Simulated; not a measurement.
# Mg3CF2: a trial structure relaxed

The task: take a trial cell of Mg3CF2 to zero force and stress.

Computed with an electronic-structure code (DFT PBE, scalar-relativistic, plane waves, PAW, unless a step's input says otherwise).

2 further runs of the same task are left out: 1 that didn't finish, 1 set aside as unsound or not needed.

## (1) The structure to begin with

The structure is tetragonal, space group P4/mmm (No. 123). The conventional cell has a = 2.874 Å, b = 2.874 Å, c = 8.623 Å, α = 90.00°, β = 90.00°, γ = 90.00°. Around Mg (site symmetry 4mm) lie 4 F at 2.49 Å and 4 C at 2.49 Å. Mg (site symmetry 4/mmm) is surrounded by 8 F at 2.49 Å. C (site symmetry 4/mmm) has 8 Mg at 2.49 Å as nearest neighbours. F (site symmetry 4mm) is surrounded by 8 Mg at 2.49 Å.

Coordinates:

```xyz
6
Lattice="2.8743 0.0000 0.0000 0.0000 2.8743 0.0000 0.0000 0.0000 8.6228" Properties=species:S:1:pos:R:3 pbc="T T T"
Mg    0.0000    0.0000    5.7485
Mg    0.0000    0.0000    0.0000
Mg    0.0000    0.0000    2.8743
C     1.4371    1.4371    4.3114
F     1.4371    1.4371    7.1856
F     1.4371    1.4371    1.4371
```

A structure generator made this guess: ordered mixture on the anion sites of caesium chloride (P4/mmm, No. 123). Its size is a rough estimate.

## (2) A first look at the guess

input.yaml

```yaml
crystal:
  lattice:
    - [2.87425301, 0.0, 0.0]
    - [0.0, 2.87425301, 0.0]
    - [0.0, 0.0, 8.62275902]
  atoms:
    - { symbol: Mg, position: [0.0, 0.0, 0.66666667] }
    - { symbol: Mg, position: [0.0, 0.0, 0.0] }
    - { symbol: Mg, position: [0.0, 0.0, 0.33333333] }
    - { symbol: C, position: [0.5, 0.5, 0.5] }
    - { symbol: F, position: [0.5, 0.5, 0.83333333] }
    - { symbol: F, position: [0.5, 0.5, 0.16666667] }
basis:
  ecutwfc: 420
kpoints:
  mp_grid: { grid: [6, 6, 2] }
hamiltonian:
  xc: pbe
scf:
  occupations: { method: gaussian, width: 0.1 }
  lower_state_search: "off"
output:
  forces: true
  stress: true
  eigenvalues: true
```

Run with:

```bash
> dft run input.yaml --threads 1 --pin off --max-ram 2048MiB --backend cpu --events-out ev --progress --plain --runs-dir out
```

What it wrote (excerpt; [...] marks lines left out):

```text
[...]
SCF converged after 8 iterations
Free energy (F): -7637.467661 eV
[...]
E sigma→0 (E₀):  -7637.462805 eV
Entropy (-TS):   -0.009711 eV (-1.618 meV/atom)
Fermi energy:    9.665055 eV
[...]
--- Forces (eV/Å), atoms counted from 1 ---
  atom   1  Mg     0.00000000     0.00000000    -2.14056868
  atom   2  Mg     0.00000000     0.00000000     0.00000000
  atom   3  Mg     0.00000000     0.00000000     2.14056868
  atom   4  C      0.00000000    -0.00000000     0.00000000
  atom   5  F      0.00000000     0.00000000     0.08354941
  atom   6  F      0.00000000     0.00000000    -0.08354941
[...]
--- Stress (GPa, compression-positive) ---
        3.836988       0.000000       0.000000
        0.000000       3.836988       0.000000
        0.000000       0.000000      12.184315
  P = ⅓ Tr σ = 6.6194 GPa (66.194 kbar)
--- Band table (eV; the first three rows and the last of 20) ---
[...]
```

It took 3.1 s on 1 thread of AMD EPYC 7R43 (Zen 3), shared host; peak memory 0.38 GiB.

The probe gives pressure 6.6 GPa, largest force 2.14 eV/Å, gap on this mesh none (metal). A cheap, loose relaxation comes first.

## (3) Spin check on a coarse mesh

input.yaml, as its differences from that of step 2:

```diff
@@ -9,5 +9,5 @@
     - { symbol: Mg, position: [0.0, 0.0, 0.33333333] }
-    - { symbol: C, position: [0.5, 0.5, 0.5] }
-    - { symbol: F, position: [0.5, 0.5, 0.83333333] }
-    - { symbol: F, position: [0.5, 0.5, 0.16666667] }
+    - { symbol: C, position: [0.5, 0.5, 0.5], spin: 1.0 }
+    - { symbol: F, position: [0.5, 0.5, 0.83333333], spin: 1.0 }
+    - { symbol: F, position: [0.5, 0.5, 0.16666667], spin: 1.0 }
 basis:
@@ -25 +25,4 @@
   eigenvalues: true
+  populations: true
+magnetization:
+  spin_polarized: true
```

Run with:

```bash
> dft run input.yaml --threads 1 --pin off --max-ram 2048MiB --backend cpu --events-out ev --progress --plain --runs-dir out
```

What it wrote (excerpt; [...] marks lines left out):

```text
[...]
SCF converged after 19 iterations
Magnetization: -0.0000 μB (24.0000 up, 24.0000 down)
Absolute magnetization: 0.0000 μB (∫|ρ↑−ρ↓|, with the PAW one-centre terms)
Spin contamination: 0.0000 ħ² per cell (⟨S²⟩ above its minimum at these occupations)
[...]
        0.000000       0.000000      12.183624
  P = ⅓ Tr σ = 6.6191 GPa (66.191 kbar)
--- Band table (eV; the first three rows and the last of 40) ---
[...]
--- Löwdin populations: 6 sites ---
  site symbol       q [e]    m [muB]
     0     Mg      8.6279    -0.0000
     1     Mg      9.1045    -0.0000
     2     Mg      8.6279    -0.0000
     3      C      5.6330     0.0000
     4      F      7.7593    -0.0000
     5      F      7.7593    -0.0000
  spilling = 0.010167 (of n_electrons = 48.000000)
```

It took 9.5 s on 1 thread of AMD EPYC 7R43 (Zen 3), shared host; peak memory 0.4 GiB.

Site by site:

```tsv
atom	Löwdin electrons
Mg1	8.63
Mg2	9.10
Mg3	8.63
C4	5.63
F5	7.76
F6	7.76
```

The Löwdin counts miss 0.49 of the 48 electrons, which the atomic orbitals do not span, so they are no charges.

The same cell is solved with trial moments on C and F. The largest site moment that stays is 0.00 μB and the cell's total 0.00 μB. The workflow keeps spin only above 0.25 μB on a site, so the next run goes without spin.

## (4) A loose first relaxation

input.yaml

```yaml
crystal:
  lattice:
    - [2.87425301, 0.0, 0.0]
    - [0.0, 2.87425301, 0.0]
    - [0.0, 0.0, 8.62275902]
  atoms:
    - { symbol: Mg, position: [0.0, 0.0, 0.66666667] }
    - { symbol: Mg, position: [0.0, 0.0, 0.0] }
    - { symbol: Mg, position: [0.0, 0.0, 0.33333333] }
    - { symbol: C, position: [0.5, 0.5, 0.5] }
    - { symbol: F, position: [0.5, 0.5, 0.83333333] }
    - { symbol: F, position: [0.5, 0.5, 0.16666667] }
basis:
  ecutwfc: 420
kpoints:
  mp_grid: { grid: [6, 6, 2] }
hamiltonian:
  xc: pbe
scf:
  occupations: { method: gaussian, width: 0.1 }
  lower_state_search: "off"
output:
  forces: true
  stress: true
  eigenvalues: true
relax:
  adjacent_minimum: "off"
  f_tol: 0.04
  max_steps: 70
  cell: { stress_tol: 0.4 }
```

Run with:

```bash
> dft run input.yaml --threads 1 --pin off --max-ram 2048MiB --backend cpu --events-out ev --progress --plain --runs-dir out
```

What it wrote:

```text
Warning: RAYON_NUM_THREADS=1 ignored (pool sized by the plan → 1); use --threads N
Engine: dft, x86_64-unknown-linux-gnu
Pseudopotentials: kind: paw
Pseudopotential: Mg, paw, valence charge 10, recommended cutoff 420 eV (normal), Mg.paw
Pseudopotential: C, paw, valence charge 4, recommended cutoff 420 eV (normal), C.paw
Pseudopotential: F, paw, valence charge 7, recommended cutoff 420 eV (normal), F.paw
Functional definition: PBE
  parameter kappa = 0.804
  parameter beta = 0.06672455060314922
  exchange = pbe_x(kappa = kappa, mu = beta*pi^2/3)
  correlation = pbe_c(beta = beta)
Crystal: 6 atoms, lattice volume = 71.235 Å³
Basis set: ecut = 420 eV, 1385 PW (Γ), exchange–correlation on 40×40×120 points (8 copies of the dense FFT grid, shifted against one another)
Bands: 30, of which v1, the nominal top of the filled ones, is band 24 counted from 1 (23 counted from 0)
Symmetry: 16 space group operations
Space group: P4/mmm (ITA 123), of the structure as read, at distance tolerance 4.1e-5 Å
k-points: 20 of 72
Non-local potential: Mg, projectors of the file, l = 0: 3, l = 1: 2, l = 2: 1
Non-local potential: C, projectors of the file, l = 0: 2, l = 1: 2, l = 2: 1
Non-local potential: F, projectors of the file, l = 0: 2, l = 1: 2, l = 2: 1
PAW form: soft (Blöchl's): semilocal exchange-correlation on the pseudo side does not see the compensation charge
PAW one-centre angular grid: Mg, 110 points (default); XC on 64 Gauss nodes
PAW one-centre angular grid: C, 110 points (default); XC on 64 Gauss nodes
PAW one-centre angular grid: F, 110 points (default); XC on 64 Gauss nodes
Initial density: superposition of atomic densities (neutral atoms: chi_scale 0, normalization atom), corrected by the library's trained network
Initial wavefunctions: pseudopotential atomic-orbital guess
Functional: x = pbe(κ = 0.804, μ = 0.2195149727645171), c = pbe(β = 0.06672455060314922)
SCF iter   1: F=—  HF=-7637.486625 eV  |F-HF|=—  |Δ(HF+E_count)|=         —  Δρ=5.79e-3  dr2=7.07e-2  ethr=1.77e-3  ⟨swp⟩=5.9  Hψ=2597  notcnv=0
preconditioner: auto → Resta (q_TF=auto, 2.555 Å⁻¹)  ε∞=4.9  [insulator: Δε(μ)=0.202 eV  Ē_g=10.010 eV  σ=0.100 eV  W_gap=0.80  n_scr=18 (ndim 8)  ℏωp=19.7 eV  f_vac=0.000  D(μ)=1.05/eV (n_scr^D=4)  ε∞_Penn≈4.9]
SCF iter   2: F=—  HF=-7637.473099 eV  |F-HF|=—  |Δ(HF+E_count)|=   1.35e-2  Δρ=3.17e-3  dr2=2.11e-2  ethr=1.47e-4  ⟨swp⟩=1.8  Hψ=808  notcnv=0  defer=4
SCF iter   3: F=—  HF=-7637.467874 eV  |F-HF|=—  |Δ(HF+E_count)|=   5.22e-3  Δρ=8.92e-4  dr2=1.94e-3  ethr=4.40e-5  ⟨swp⟩=2.0  Hψ=835  notcnv=0  defer=4
SCF iter   4: F=—  HF=-7637.467723 eV  |F-HF|=—  |Δ(HF+E_count)|=   1.51e-4  Δρ=6.12e-4  dr2=1.19e-3  ethr=4.04e-6  ⟨swp⟩=2.0  Hψ=964  notcnv=0  defer=4
SCF iter   5: F=—  HF=-7637.467642 eV  |F-HF|=—  |Δ(HF+E_count)|=   8.11e-5  Δρ=3.09e-4  dr2=2.93e-4  ethr=2.48e-6  ⟨swp⟩=1.0  Hψ=570  notcnv=0  defer=4
SCF iter   6: F=—  HF=-7637.467607 eV  |F-HF|=—  |Δ(HF+E_count)|=   3.53e-5  Δρ=9.93e-5  dr2=3.30e-5  ethr=6.11e-7  ⟨swp⟩=1.0  Hψ=570  notcnv=0  defer=4
SCF iter   7: F=—  HF=-7637.467661 eV  |F-HF|=—  |Δ(HF+E_count)|=   5.40e-5  Δρ=1.18e-5  dr2=1.24e-7  ethr=6.88e-8  ⟨swp⟩=1.1  Hψ=584  notcnv=0  defer=15
SCF iter   8: F=-7637.467661 eV  HF=-7637.467661 eV  |F-HF|=1.19e-8  |Δ(HF+E_count)|=   2.88e-8  Δρ=2.39e-6  dr2=1.33e-8  ethr=2.08e-10  ⟨swp⟩=8.3  Hψ=2409  notcnv=0
SCF 1 converged in 8 iterations: F = -7637.467661 eV  dr2 = 1.33e-8
relax step   1: F+E_penalty+E_count = -7637.46766085 eV  Δ(F+E_penalty+E_count) = +0.000e0 eV  max|allowed force component| = 2.141e0 eV/Å  Δτ_max = 0.0000 Å  P = +6.619 GPa  Ω = 71.235 Å³  (8 SCF iters, dr2 threshold 1.00e-7 eV, accepted)
[... from here on, the SCF cycles and remarks between the steps are left out ...]
relax step   2: F+E_penalty+E_count = -7638.15947264 eV  Δ(F+E_penalty+E_count) = -6.918e-1 eV  max|allowed force component| = 5.837e-1 eV/Å  Δτ_max = 0.1910 Å  P = +2.175 GPa  Ω = 74.466 Å³  energy of the carried Pulay correction = -7.922e-3 eV  (10 SCF iters, dr2 threshold 6.00e-7 eV, accepted)
relax step   3: F+E_penalty+E_count = -7638.24422671 eV  Δ(F+E_penalty+E_count) = -8.475e-2 eV  max|allowed force component| = 1.846e-1 eV/Å  Δτ_max = 0.0765 Å  P = +1.166 GPa  Ω = 75.652 Å³  energy of the carried Pulay correction = -1.074e-2 eV  (7 SCF iters, dr2 threshold 6.00e-7 eV, accepted)
relax step   4: F+E_penalty+E_count = -7638.25104652 eV  Δ(F+E_penalty+E_count) = -6.820e-3 eV  max|allowed force component| = 2.710e-1 eV/Å  Δτ_max = 0.0157 Å  P = +0.456 GPa  Ω = 76.406 Å³  energy of the carried Pulay correction = -1.251e-2 eV  (7 SCF iters, dr2 threshold 6.00e-7 eV, accepted)
relax step   5: F+E_penalty+E_count = -7638.25806381 eV  Δ(F+E_penalty+E_count) = -7.017e-3 eV  max|allowed force component| = 9.521e-2 eV/Å  Δτ_max = 0.0144 Å  P = +0.033 GPa  Ω = 76.590 Å³  energy of the carried Pulay correction = -1.294e-2 eV  (10 SCF iters, dr2 threshold 6.00e-7 eV, accepted)
relax step   6: F+E_penalty+E_count = -7638.26213722 eV  Δ(F+E_penalty+E_count) = -4.073e-3 eV  max|allowed force component| = 1.730e-1 eV/Å  Δτ_max = 0.0116 Å  P = -0.134 GPa  Ω = 76.624 Å³  energy of the carried Pulay correction = -1.302e-2 eV  (10 SCF iters, dr2 threshold 5.67e-7 eV, accepted)
relax step   7: F+E_penalty+E_count = -7638.28604575 eV  Δ(F+E_penalty+E_count) = -2.391e-2 eV  max|allowed force component| = 3.646e-1 eV/Å  Δτ_max = 0.0423 Å  P = -0.687 GPa  Ω = 76.863 Å³  energy of the carried Pulay correction = -1.358e-2 eV  (12 SCF iters, dr2 threshold 6.00e-7 eV, accepted)
relax step   8: F+E_penalty+E_count = -7638.37249377 eV  Δ(F+E_penalty+E_count) = -8.645e-2 eV  max|allowed force component| = 2.732e-1 eV/Å  Δτ_max = 0.1066 Å  P = -1.185 GPa  Ω = 76.745 Å³  energy of the carried Pulay correction = -1.330e-2 eV  (11 SCF iters, dr2 threshold 6.00e-7 eV, accepted)
relax step   9: F+E_penalty+E_count = -7638.53105088 eV  Δ(F+E_penalty+E_count) = -1.586e-1 eV  max|allowed force component| = 1.616e-1 eV/Å  Δτ_max = 0.1921 Å  P = +0.583 GPa  Ω = 75.359 Å³  energy of the carried Pulay correction = -1.005e-2 eV  (9 SCF iters, dr2 threshold 6.00e-7 eV, accepted)
relax step  10: F+E_penalty+E_count = -7638.55083706 eV  Δ(F+E_penalty+E_count) = -1.979e-2 eV  max|allowed force component| = 3.220e-1 eV/Å  Δτ_max = 0.1950 Å  P = +1.730 GPa  Ω = 75.663 Å³  energy of the carried Pulay correction = -1.077e-2 eV  (13 SCF iters, dr2 threshold 6.00e-7 eV, accepted)
relax step  11: F+E_penalty+E_count = -7638.54622072 eV  Δ(F+E_penalty+E_count) = +4.616e-3 eV  max|allowed force component| = 1.957e-1 eV/Å  Δτ_max = 0.0696 Å  P = -2.113 GPa  Ω = 77.906 Å³  energy of the carried Pulay correction = -1.598e-2 eV  (9 SCF iters, dr2 threshold 6.00e-7 eV, accepted)
relax step  12: F+E_penalty+E_count = -7638.57125597 eV  Δ(F+E_penalty+E_count) = -2.504e-2 eV  max|allowed force component| = 3.832e-2 eV/Å  Δτ_max = 0.0199 Å  P = +0.143 GPa  Ω = 76.304 Å³  energy of the carried Pulay correction = -1.227e-2 eV  (11 SCF iters, dr2 threshold 6.00e-7 eV, accepted)
relax step  13: F+E_penalty+E_count = -7638.72295832 eV  Δ(F+E_penalty+E_count) = -1.517e-1 eV  max|allowed force component| = 5.461e-2 eV/Å  Δτ_max = 0.0000 Å  P = +2.419 GPa  Ω = 76.304 Å³  stress off target by 6.11e0 GPa  SCF on the basis re-selected at this cell (its energy is not comparable with the rows above)  (8 SCF iters)
relax step  14: F+E_penalty+E_count = -7638.79491592 eV  Δ(F+E_penalty+E_count) = -7.196e-2 eV  max|allowed force component| = 4.132e-2 eV/Å  Δτ_max = 0.0901 Å  P = +1.491 GPa  Ω = 78.506 Å³  energy of the carried Pulay correction = -6.655e-3 eV  (11 SCF iters, dr2 threshold 6.00e-7 eV, accepted)
relax step  15: F+E_penalty+E_count = -7638.80840830 eV  Δ(F+E_penalty+E_count) = -1.349e-2 eV  max|allowed force component| = 1.622e-1 eV/Å  Δτ_max = 0.1073 Å  P = +0.509 GPa  Ω = 81.825 Å³  energy of the carried Pulay correction = -1.939e-2 eV  (11 SCF iters, dr2 threshold 6.00e-7 eV, accepted)
relax step  16: F+E_penalty+E_count = -7638.81169473 eV  Δ(F+E_penalty+E_count) = -3.286e-3 eV  max|allowed force component| = 3.953e-2 eV/Å  Δτ_max = 0.0165 Å  P = -0.202 GPa  Ω = 82.139 Å³  energy of the carried Pulay correction = -2.086e-2 eV  (7 SCF iters, dr2 threshold 6.00e-7 eV, accepted)
relax step  17: F+E_penalty+E_count = -7638.81275299 eV  Δ(F+E_penalty+E_count) = -1.058e-3 eV  max|allowed force component| = 1.226e-3 eV/Å  Δτ_max = 0.0043 Å  P = -0.004 GPa  Ω = 82.005 Å³  energy of the carried Pulay correction = -2.026e-2 eV  (6 SCF iters, dr2 threshold 5.12e-7 eV, accepted)
relax step  18: F+E_penalty+E_count = -7638.85503555 eV  Δ(F+E_penalty+E_count) = -4.228e-2 eV  max|allowed force component| = 4.499e-3 eV/Å  Δτ_max = 0.0000 Å  P = +0.408 GPa  Ω = 82.005 Å³  stress off target by 1.32e0 GPa  SCF on the basis re-selected at this cell (its energy is not comparable with the rows above)  (7 SCF iters)
relax step  19: F+E_penalty+E_count = -7638.86130618 eV  Δ(F+E_penalty+E_count) = -6.271e-3 eV  max|allowed force component| = 3.534e-2 eV/Å  Δτ_max = 0.0566 Å  P = +0.022 GPa  Ω = 84.075 Å³  energy of the carried Pulay correction = -5.486e-3 eV  (13 SCF iters, dr2 threshold 6.00e-7 eV, accepted)
relax step  20: F+E_penalty+E_count = -7638.86813941 eV  Δ(F+E_penalty+E_count) = -6.833e-3 eV  max|allowed force component| = 3.559e-2 eV/Å  Δτ_max = 0.0000 Å  P = +0.077 GPa  Ω = 84.075 Å³  stress off target by 4.53e-1 GPa  SCF on the basis re-selected at this cell (its energy is not comparable with the rows above)  (5 SCF iters)
relax step  21: F+E_penalty+E_count = -7638.86860778 eV  Δ(F+E_penalty+E_count) = -4.684e-4 eV  max|allowed force component| = 9.263e-3 eV/Å  Δτ_max = 0.0192 Å  P = +0.088 GPa  Ω = 84.672 Å³  energy of the carried Pulay correction = -1.461e-3 eV  (10 SCF iters, dr2 threshold 5.12e-7 eV, accepted)
relax step  22: F+E_penalty+E_count = -7638.87017946 eV  Δ(F+E_penalty+E_count) = -1.572e-3 eV  max|allowed force component| = 1.051e-2 eV/Å  Δτ_max = 0.0000 Å  P = +0.098 GPa  Ω = 84.672 Å³  stress off target by 1.17e-1 GPa  SCF on the basis re-selected at this cell (its energy is not comparable with the rows above)  (5 SCF iters)
basis re-selected at this cell: Δ(F+E_penalty+E_count) = -1.572e-3 eV, ΔP = +0.010 GPa vs the last step (what re-selecting the basis moved, of the pressure what is left beyond the Pulay correction that the steps carried, after the strain that the cell walked since its last selection, with what the two solves' SCF thresholds leave and, on support functions, any second-order correction that the steps lacked; it is no measure of the basis error at this ecutwfc). This SCF's stress stands 1.17e-1 GPa from its target on what of the cell is left free (relax.cell.stress_tol is 4.00e-1 GPa) and its largest allowed force component is 1.05e-2 eV/Å (relax.f_tol is 4.00e-2 eV/Å): within both
SCF converged after 5 iterations
Free energy (F): -7638.870179 eV
Harris-Foulkes:  -7638.870179 eV  (|F-HF|=2.64e-11)
Internal energy: -7638.860758 eV  (E = F + TS)
E sigma→0 (E₀):  -7638.865469 eV
Entropy (-TS):   -0.009422 eV (-1.570 meV/atom)
Fermi energy:    6.677973 eV
--- Per-component energies (eV) ---
  E_band       = -1117.880608
  E_kinetic    = 724.648493
  E_local      = -6954.777199  (includes V_loc(G=0)·N_el)
  E_nonlocal   = 460.263385
  E_hartree    = 2624.658848
  E_xc         = -294.443152
  E_vxc        = -376.046212  (∫ρ·V_xc dr)
  E_paw        = -1376.164883  (= ΣΔE_a)
  E_vpaw       = -221.290740  (= ΣTr[D̂ρ^β])
  E_aug_tail   = 0.004045  (compensation charges beyond the density's cutoff)
  E_ewald      = -2823.050294
  E_smearing   = -0.009422  (= −TS)
  E_closure    = -0.000000  (closes the sum)
  Σ components = -7638.870179   (vs F -7638.870179, Δ=0.00e0)
--- Forces (eV/Å), atoms counted from 1 ---
  atom   1  Mg     0.00000000     0.00000000    -0.00387642
  atom   2  Mg     0.00000000     0.00000000     0.00000000
  atom   3  Mg     0.00000000     0.00000000     0.00387642
  atom   4  C      0.00000000    -0.00000000     0.00000000
  atom   5  F      0.00000000     0.00000000    -0.01050716
  atom   6  F      0.00000000     0.00000000     0.01050716
  max |Σ_I F_I| component: 3.94e-31 eV/Å
--- Stress (GPa, compression-positive) ---
        0.088971       0.000000       0.000000
        0.000000       0.088971       0.000000
        0.000000       0.000000       0.116707
  P = ⅓ Tr σ = 0.0982 GPa (0.982 kbar)
--- Band table (eV; the first three rows and the last of 20) ---
  k-point 0: bands = ["-69.6756", "-69.5481", "-69.5473", "-36.4924", "-36.3517", "-36.3517", "-36.2864", "-36.2729", "-36.2667", "-36.2667", "-36.2657", "-36.2657", "-18.1308", "-18.1287", "-5.3788", "-0.7076", "0.0532", "1.4523", "1.4523", "1.4540", "1.4540", "1.7165", "3.4330", "6.9969", "8.6222", "8.6222", "8.7586", "11.1550", "13.1947", "15.7557"]
[... 3 lines left out ...]
--- Relaxed structure (18 steps of the walk, 18 accepted, 4 SCFs on fresh bases) ---
  F+E_penalty+E_count = -7638.87017946 eV   max|allowed force component| = 1.051e-2 eV/Å   (the final SCF, on the basis selected at the relaxed cell)
  cell:  # Å, volume = 84.6721 Å³
    - [2.7192969400444835, 1.6942446496032464e-33, 0.0]
    - [1.6274763875499168e-33, 2.7192969400444835, 0.0]
    - [0.0, 0.0, 11.45056284422547]
  atoms:
    - { symbol: Mg, position: [6.316737606861027e-35, -2.294616009122169e-35, 0.6346110695935695] }
    - { symbol: Mg, position: [3.489910280033716e-36, 4.981846924748131e-35, 8.047185231331244e-19] }
    - { symbol: Mg, position: [1.291266803612475e-35, 7.416059345071647e-36, 0.36538893040643056] }
    - { symbol: C, position: [0.5, 0.5, 0.49999999999999994] }
    - { symbol: F, position: [0.5, 0.5, 0.7356061468650704] }
    - { symbol: F, position: [0.5, 0.5, 0.2643938531349296] }
```

Run time: 55 s. Hardware: 1 thread of AMD EPYC 7R43 (Zen 3), shared host; peak memory 0.41 GiB.

Relaxation path:

```
step  E - E(step 1) (eV/cell)  largest force component (eV/Å)  pressure (GPa)  volume (Å³)
   1                   0.0000                          2.1406            6.62        71.24
   2                  -0.6918                          0.5837            2.17        74.47
   3                  -0.7766                          0.1846            1.17        75.65
   4                  -0.7834                          0.2710            0.46        76.41
   5                  -0.7904                          0.0952            0.03        76.59
   6                  -0.7945                          0.1730           -0.13        76.62
   7                  -0.8184                          0.3646           -0.69        76.86
   8                  -0.9048                          0.2732           -1.19        76.75
   9                  -1.0634                          0.1616            0.58        75.36
  10                  -1.0832                          0.3220            1.73        75.66
  11                  -1.0786                          0.1957           -2.11        77.91
  12                  -1.1036                          0.0383            0.14        76.30
  13                  -1.2553                          0.0546            2.42        76.30
  14                  -1.3273                          0.0413            1.49        78.51
  15                  -1.3407                          0.1622            0.51        81.83
  16                  -1.3440                          0.0395           -0.20        82.14
  17                  -1.3451                          0.0012            0.00        82.00
  18                  -1.3874                          0.0045            0.41        82.00
  19                  -1.3936                          0.0353            0.02        84.07
  20                  -1.4005                          0.0356            0.08        84.07
  21                  -1.4009                          0.0093            0.09        84.67
  22                  -1.4025                          0.0105            0.10        84.67
```

Step 1 is the start. Steps 13, 18, 20, 22 each repeat the geometry before them on a plane-wave basis chosen anew, so the energy can jump there without any move. The walk judges its steps with a correction for the finite basis (Pulay term) that this column leaves out, so accepted steps can climb here and lower ones be refused.

|  | before | after | change |
| --- | --- | --- | --- |
| a (Å) | 2.874 | 2.719 | -5.4 % |
| b (Å) | 2.874 | 2.719 | -5.4 % |
| c (Å) | 8.623 | 11.451 | +32.8 % |
| volume (Å³/atom) | 11.87 | 14.11 | +18.9 % |
| shortest distance (Å) | 2.489 | 2.244 | -9.9 % |
| space group (0.01 Å) | P4/mmm | P4/mmm | same |

The run keeps the 16 symmetry operations of the start, so it could not have lowered the symmetry.

[end of part 1 of 3]
